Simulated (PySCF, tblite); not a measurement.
# C₃H₉BO₃Si₂: geometry, infrared bands and NMR shifts

Aim: predict the infrared bands and NMR shifts of C₃H₉BO₃Si₂ (`[SiH3]OB1OCOC=C1[SiH3]`).

Programs: tblite 0.8.0 and PySCF 2.14.0, with density-fitted response routines of our own. Each step states its level of theory. These are calculated values for one molecule in the gas phase, unless marked as measured. Atoms count from 0, in the outputs and in this text.

**1. Starting geometry**

18 atoms, charge 0, multiplicity 1; geometry from: force field or distance geometry start.

Bonds of the start (Å): Si0–O1 1.71, O1–B2 1.46, B2–O3 1.49, O3–C4 1.40, C4–O5 1.44, O5–C6 1.41, C6–C7 1.34, C7–Si8 1.85, C7–B2 1.56, Si0–H9 1.47, Si0–H10 1.47, Si0–H11 1.48, C4–H12 1.11, C4–H13 1.12, C6–H14 1.08, Si8–H15 1.46, Si8–H16 1.47, Si8–H17 1.47.

**2. Relaxing the molecule with GFN2-xTB**

The job: settings as JSON, then the geometry in Å.

```
{"job": {"kind": "relax", "xc": "GFN2-xTB", "basis": "xTB"}, "charge": 0, "multiplicity": 1}
Si    -1.828300    -1.662600     0.162700
O     -0.644100    -1.266100     1.328900
B     -0.118300     0.052200     0.985600
O     -0.790100     1.292800     1.455400
C     -1.040400     2.109100     0.349400
O      0.177300     2.418000    -0.354400
C      1.159200     1.440400    -0.599500
C      1.084100     0.252500     0.008900
Si     2.239800    -1.134900    -0.399200
H     -2.345500    -3.017500     0.425600
H     -1.258600    -1.622900    -1.190300
H     -2.962900    -0.715300     0.255200
H     -1.500000     3.061000     0.702500
H     -1.762500     1.634200    -0.359100
H      1.966800     1.666300    -1.275500
H      3.541600    -0.583100    -0.772600
H      1.681200    -1.911800    -1.510700
H      2.391800    -2.006000     0.775400
```

Command:

```bash
> OMP_NUM_THREADS=1 python probes_run.py task.json out
```

One launch serves the whole session: the jobs run in the order shown.

Output:

```text
step      E/eV     max force
  0    -761.53360    3.147
  1    -761.84880    2.038
  2    -762.07436    1.156
  3    -762.13070    0.757
  4    -762.18949    0.568
  5    -762.20811    0.446
  6    -762.24045    0.377
  7    -762.26109    0.377
  8    -762.27650    0.257
  9    -762.28623    0.307
 10    -762.29835    0.321
 11    -762.31563    0.454
 12    -762.33629    0.419
 13    -762.35415    0.292
 14    -762.36864    0.275
 15    -762.38251    0.311
 16    -762.39906    0.385
 17    -762.41560    0.290
 18    -762.43043    0.267
 19    -762.44756    0.351
 20    -762.47265    0.565
 21    -762.50816    0.671
 22    -762.55129    0.540
 23    -762.59537    0.509
 24    -762.63389    0.597
 25    -762.63635    1.100
 26    -762.68551    0.512
 27    -762.70936    0.325
 28    -762.76257    0.502
 29    -762.77928    0.477
 30    -762.81498    0.350
 31    -762.83065    0.297
 32    -762.84286    0.261
 33    -762.84769    0.327
 34    -762.85435    0.192
 35    -762.86053    0.192
 36    -762.86780    0.222
 37    -762.87572    0.269
 38    -762.88178    0.230
 39    -762.88793    0.167
 40    -762.89222    0.160
 41    -762.89505    0.100
 42    -762.89675    0.120
 43    -762.89835    0.099
 44    -762.89957    0.089
 45    -762.90077    0.074
 46    -762.90144    0.070
 47    -762.90283    0.081
 48    -762.90433    0.089
 49    -762.90618    0.078
 50    -762.90781    0.170
 51    -762.90901    0.120
 52    -762.91045    0.096
 53    -762.91181    0.089
 54    -762.91261    0.058
 55    -762.91295    0.045
 56    -762.91348    0.049
 57    -762.91415    0.066
 58    -762.91500    0.068
 59    -762.91582    0.071
 60    -762.91652    0.056
 61    -762.91715    0.054
 62    -762.91773    0.062
 63    -762.91822    0.046
 64    -762.91858    0.049
 65    -762.91890    0.042
 66    -762.91922    0.039
 67    -762.91955    0.042
 68    -762.91987    0.044
 69    -762.92021    0.044
 70    -762.92064    0.044
 71    -762.92115    0.059
 72    -762.92170    0.057
 73    -762.92223    0.060
 74    -762.92285    0.069
 75    -762.92369    0.069
 76    -762.92488    0.094
 77    -762.92605    0.086
 78    -762.92702    0.061
 79    -762.92779    0.093
 80    -762.92875    0.097
 81    -762.92994    0.106
 82    -762.93151    0.078
 83    -762.93276    0.091
 84    -762.93421    0.104
 85    -762.93585    0.115
 86    -762.93772    0.117
 87    -762.93910    0.101
 88    -762.94070    0.082
 89    -762.94211    0.084
 90    -762.94415    0.103
 91    -762.94596    0.099
 92    -762.94731    0.075
 93    -762.94797    0.061
 94    -762.94836    0.055
 95    -762.94886    0.048
 96    -762.94972    0.064
 97    -762.95066    0.067
 98    -762.95133    0.069
 99    -762.95170    0.058
100    -762.95196    0.041
101    -762.95224    0.034
102    -762.95243    0.032
103    -762.95258    0.034
104    -762.95278    0.036
105    -762.95309    0.042
106    -762.95350    0.045
107    -762.95383    0.035
108    -762.95401    0.033
109    -762.95411    0.025
110    -762.95420    0.027
111    -762.95430    0.030
112    -762.95442    0.031
113    -762.95452    0.029
114    -762.95463    0.019
115    -762.95472    0.024
116    -762.95478    0.024
117    -762.95483    0.020
118    -762.95487    0.015
119    -762.95492    0.017
120    -762.95498    0.019
121    -762.95502    0.020
122    -762.95507    0.016
123    -762.95511    0.012
124    -762.95515    0.013
125    -762.95518    0.011
126    -762.95521    0.014
127    -762.95525    0.018
128    -762.95530    0.021
129    -762.95536    0.019
130    -762.95541    0.013
131    -762.95545    0.012
132    -762.95548    0.014
133    -762.95551    0.017
134    -762.95556    0.019
135    -762.95564    0.019
136    -762.95574    0.023
137    -762.95583    0.024
138    -762.95592    0.020
139    -762.95599    0.015
140    -762.95605    0.015
141    -762.95610    0.015
142    -762.95616    0.017
143    -762.95622    0.019
144    -762.95628    0.017
145    -762.95634    0.013
146    -762.95639    0.016
147    -762.95642    0.013
148    -762.95644    0.009
```

Relaxation path: (not every step is listed)

```
step  energy from step 0 (eV)  largest force (eV/Å)
   0                   0.0000                3.1466
   1                  -0.3152                2.0385
   2                  -0.5408                1.1557
   3                  -0.5971                0.7571
   4                  -0.6559                0.5684
   5                  -0.6745                0.4464
   6                  -0.7069                0.3767
   7                  -0.7275                0.3772
   8                  -0.7429                0.2572
  21                  -0.9746                0.6714
  34                  -1.3207                0.1925
  47                  -1.3692                0.0811
  60                  -1.3829                0.0555
  73                  -1.3886                0.0599
  86                  -1.4041                0.1174
  99                  -1.4181                0.0585
 112                  -1.4208                0.0309
 125                  -1.4216                0.0115
 138                  -1.4223                0.0200
 143                  -1.4226                0.0187
 144                  -1.4227                0.0173
 145                  -1.4227                0.0133
 146                  -1.4228                0.0161
 147                  -1.4228                0.0130
 148                  -1.4228                0.0088
```

Close pairs (by a distance rule), those that changed most:

```
   bond  before (Å)  after (Å)  change (Å)
  O1–B2       1.460      1.330      -0.131
  B2–O3       1.487      1.379      -0.108
 Si0–O1       1.709      1.616      -0.093
  O5–C6       1.407      1.363      -0.044
  C4–O5       1.440      1.403      -0.037
 C4–H13       1.118      1.096      -0.021
 C7–Si8       1.851      1.871      +0.020
Si0–H11       1.481      1.463      -0.018
```

The next job starts from the end point, and lists it.

**3. Vibrational analysis with GFN2-xTB**

The job: settings as JSON, then the geometry in Å.

```
{"job": {"kind": "ir", "xc": "GFN2-xTB", "basis": "xTB"}, "charge": 0, "multiplicity": 1}
Si    -2.252875    -2.156709     0.222946
O     -0.953821    -1.200892     0.120403
B     -0.451632     0.030293     0.118950
O     -1.306699     1.100480     0.275995
C     -0.755359     2.372596     0.363795
O      0.370932     2.609059    -0.438563
C      1.289404     1.603908    -0.503720
C      1.051398     0.330342    -0.175880
Si     2.358876    -1.001592    -0.305883
H     -1.928868    -3.050355     1.335538
H     -2.296474    -2.842079    -1.069006
H     -3.493425    -1.422905     0.475933
H     -0.479501     2.566236     1.420137
H     -1.511513     3.100882     0.047785
H      2.226835     1.985515    -0.890691
H      3.631665    -0.357849    -0.651280
H      2.005775    -1.974243    -1.342639
H      2.486523    -1.686370     0.984522
```

Output:

```text
mode    cm-1     km/mol
  1      34.4      0.05
  2      52.8      0.12
  3      57.7      0.45
  4      71.1      0.69
  5      92.1      2.88
  6     136.6      0.38
  7     178.3      1.79
  8     204.3      2.18
  9     307.8      3.91
 10     342.8     14.71
 11     354.2      1.10
 12     475.5     16.21
 13     532.3     16.37
 14     541.4     24.61
 15     574.6     33.99
 16     604.2     42.56
 17     609.7    139.29
 18     635.9     56.97
 19     678.1     33.21
 20     757.0    121.92
 21     770.7     99.08
 22     782.2    220.69
 23     785.2    486.03
 24     788.9    328.61
 25     818.5    446.70
 26     852.5      8.46
 27     908.8     84.28
 28     942.8     11.29
 29     981.2     90.51
 30    1051.7      4.33
 31    1078.4     40.37
 32    1126.3     80.95
 33    1197.9    502.71
 34    1244.6     44.42
 35    1285.4     87.60
 36    1359.3    384.35
 37    1368.0    459.88
 38    1467.5      0.98
 39    1620.9    405.07
 40    2228.3    381.61
 41    2238.3    158.56
 42    2241.3    313.88
 43    2250.1    405.98
 44    2254.5    373.52
 45    2270.7     73.17
 46    2777.1     90.20
 47    2939.6     29.02
 48    3025.0     37.89
```

The strongest bands and the atoms that carry them (share of the mass-weighted mode):

```
cm⁻¹  km/mol                                 atoms
 785   486.0          H17 31 %, H16 28 %, H15 18 %
 818   446.7           H9 31 %, H10 29 %, H11 22 %
1198   502.7   O5 25 %, B2 24 %, H14 15 %, O3 11 %
1359   384.4  H12 35 %, B2 21 %, H13 17 %, O1 14 %
1368   459.9            B2 35 %, O1 23 %, H12 22 %
1621   405.1                      C6 49 %, C7 46 %
2228   381.6                              H15 94 %
2250   406.0                     H9 44 %, H10 37 %
```

**4. Nuclear shieldings: PBE0/pcSseg-1**

The job, as its differences from that of step 3:

```diff
@@ -1,2 +1,2 @@
-{"job": {"kind": "ir", "xc": "GFN2-xTB", "basis": "xTB"}, "charge": 0, "multiplicity": 1}
+{"job": {"kind": "nmr", "xc": "PBE0", "basis": "pcSseg-1"}, "charge": 0, "multiplicity": 1}
 Si    -2.252875    -2.156709     0.222946
```

Level: GIAO PBE0/pcSseg-1 NMR shielding, non-relativistic, gas phase.

Output:

```text
coarse grid: 16432 points
cycle   1  E = -948.3781437862  dE =  1.389e+00  |g| = 9.761e-01  |ddm| = 3.875e+00
cycle   2  E = -948.1731887245  dE =  2.050e-01  |g| = 1.424e+00  |ddm| = 1.579e+00
cycle   3  E = -948.5448769770  dE = -3.717e-01  |g| = 1.428e-01  |ddm| = 1.067e+00
cycle   4  E = -948.5483043018  dE = -3.427e-03  |g| = 7.463e-02  |ddm| = 1.725e-01
cycle   5  E = -948.5493228783  dE = -1.019e-03  |g| = 2.035e-02  |ddm| = 6.340e-02
cycle   6  E = -948.5494039972  dE = -8.112e-05  |g| = 6.532e-03  |ddm| = 2.008e-02
cycle   7  E = -948.5494137391  dE = -9.742e-06  |g| = 1.450e-03  |ddm| = 6.142e-03
final grid: 150656 points
cycle   8  E = -948.6309232215  dE = -2.178e-05  |g| = 1.428e-02  |ddm| = 2.404e-02
cycle   9  E = -948.6308681318  dE =  5.509e-05  |g| = 2.258e-02  |ddm| = 2.140e-02
cycle  10  E = -948.6309579477  dE = -8.982e-05  |g| = 1.880e-03  |ddm| = 1.429e-02
cycle  11  E = -948.6309587065  dE = -7.589e-07  |g| = 4.149e-04  |ddm| = 1.712e-03
cycle  12  E = -948.6309587415  dE = -3.495e-08  |g| = 1.285e-04  |ddm| = 4.607e-04
cycle  13  E = -948.6309587450  dE = -3.519e-09  |g| = 3.361e-05  |ddm| = 1.166e-04
cycle  14  E = -948.6309587452  dE = -1.642e-10  |g| = 1.398e-05  |ddm| = 2.723e-05
converged SCF energy = -948.6309587452

GIAO shielding tensors (ppm)
atom      isotropic    diamagn.    paramagn.     s11        s22        s33       span
  0 Si     394.151     880.111    -485.960    360.357    361.408    460.688    100.331
  1 O      248.646     397.093    -148.446    177.761    222.436    345.742    167.981
  2 B       79.123     196.394    -117.271     64.383     76.071     96.916     32.534
  3 O      192.175     397.881    -205.706     50.540    250.720    275.267    224.727
  4 C       94.166     240.415    -146.249     72.117     97.747    112.632     40.515
  5 O      156.760     396.273    -239.513     26.423    173.970    269.887    243.464
  6 C       11.993     250.964    -238.971   -109.817     51.944     93.851    203.668
  7 C       86.237     268.788    -182.550     -8.025     80.891    185.847    193.872
  8 Si     424.767     881.156    -456.389    396.481    412.730    465.088     68.607
  9 H       26.552      29.040      -2.488     22.967     25.088     31.601      8.634
 10 H       26.602      29.180      -2.578     23.060     25.070     31.675      8.615
 11 H       26.338      29.115      -2.777     22.744     25.437     30.834      8.089
 12 H       25.879      29.089      -3.210     20.962     25.941     30.735      9.773
 13 H       25.878      27.485      -1.608     21.040     25.957     30.636      9.596
 14 H       24.402      30.647      -6.245     20.899     24.324     27.983      7.084
 15 H       27.767      29.301      -1.534     24.679     26.215     32.407      7.729
 16 H       27.382      29.648      -2.266     24.036     26.027     32.082      8.046
 17 H       27.436      29.406      -1.971     24.210     25.821     32.275      8.065
```

Run time: 67 s. Hardware: 1 thread of Arm Neoverse N1, shared host; peak memory 0.95 GiB.

Shifts follow as δ = σ(reference) − σ, with reference shieldings (ppm) from runs at the same level and on the same kind of geometry: ¹H TMS 31.72, ¹³C TMS 186.9, ²⁹Si TMS 349.2, ¹⁷O H2O 336.1, ¹¹B BF3·OEt2 100.1. The references are single molecules in the gas phase, so shifts against H2O, NH3, PH3, H3PO4 or CFCl3 are not on the usual liquid scales and can be off by tens of ppm. Atoms listed in one row are averaged.

```
        atoms                                    environment  σ (ppm)  δ (ppm)  δ scaled to CDCl3
           C6                   alkene carbon bearing oxygen     12.0    174.9              168.8
           C7  β carbon of an enol-ether or enamine type C=C     86.2    100.7               96.4
           C4                 sp3 carbon bearing two oxygens     94.2     92.8               88.6
          H14    hydrogen on an alkene carbon bearing oxygen    24.40     7.31               7.00
     H12, H13  hydrogen on an sp3 carbon bearing two oxygens    25.88     5.84               5.61
 H9, H10, H11              hydrogen on a silicon bonded to O    26.50     5.22                  –
H15, H16, H17              hydrogen on a silicon bonded to C    27.53     4.19                  –
          Si0                       silicon bonded to O, 3 H    394.2    -45.0                  –
          Si8                       silicon bonded to C, 3 H    424.8    -75.6                  –
           O5                                   ether oxygen    156.8    179.3                  –
           O3    oxygen bonded to C, B, in a 6-membered ring    192.2    143.9                  –
           O1                         oxygen bonded to B, Si    248.6     87.4                  –
           B2   boron bonded to C, 2 O, in a 6-membered ring     79.1     20.9                  –
```

The scaled column applies a straight-line fit of computed shieldings to shifts measured in CDCl3 (root-mean-square error 0.16 ppm for H, 1.9 ppm for C).

Charges from the same density, by scheme (e):

```
atoms  Mulliken    IAO  Hirshfeld  ESP fit
  Si0      0.69   0.89       0.41     0.59
   O1     -0.59  -0.63      -0.25    -0.57
   B2      0.76   0.48       0.23     1.02
   O3     -0.50  -0.42      -0.19    -0.58
   C4      0.32   0.14       0.08     0.35
   O5     -0.46  -0.33      -0.11    -0.43
   C6      0.23   0.11       0.05     0.34
   C7     -0.75  -0.52      -0.22    -0.72
  Si8      0.56   0.62       0.30     0.36
```

Mayer bond orders: Si0–O1 0.90, O1–B2 1.11, B2–O3 1.10, O3–C4 0.94, C4–O5 0.92, O5–C6 1.04, C6–C7 1.78, C7–Si8 0.88, C7–B2 0.91.

Ring of atoms B2, O3, C4, O5, C6, C7: NICS(0) -0.3, NICS(1) -1.2, NICS(1)zz 1.9 ppm (means of both faces).

**5. Results**

| quantity | value |
| --- | --- |
| strongest single infrared mode (GFN2-xTB) | 1198 cm⁻¹, 503 km/mol |
| zero-point energy (GFN2-xTB) | 71.3 kcal/mol |
| ¹³C shifts against TMS (PBE0/pcSseg-1) | 174.9, 100.7, 92.8 ppm |
| ¹H shifts against TMS (PBE0/pcSseg-1, means over atoms taken as alike) | 7.31, 5.84, 5.22, 4.19 ppm |
| ²⁹Si shifts against TMS (PBE0/pcSseg-1) | -45.0, -75.6 ppm |
| ¹⁷O shifts against H2O (PBE0/pcSseg-1) | 179.3, 143.9, 87.4 ppm |
| ¹¹B shifts against BF3·OEt2 (PBE0/pcSseg-1) | 20.9 ppm |

In words: Over 148 steps the energy fell by 1.423 eV; of the close pairs, O1–B2 changed most, 1.460 to 1.330 Å. No mode is imaginary among the 48: a minimum at this level. The strongest single mode, at 1198 cm⁻¹, is carried by O5, B2, H14, O3. GFN2-xTB is a fitted tight-binding method: band positions and strengths are rough. Its intensities can rank the bands wrongly. C6 (alkene carbon bearing oxygen) lies farthest downfield among carbon, at 174.9 ppm; an sp2 carbon further deshielded by the attached heteroatom. The most deshielded hydrogen is H14 (hydrogen on an alkene carbon bearing oxygen), at 7.31 ppm: attached to an sp2 carbon and in the plane of the double bond. At PBE0/pcSseg-1: The largest span, 243 ppm, is at O5, where the paramagnetic term is -240 ppm.
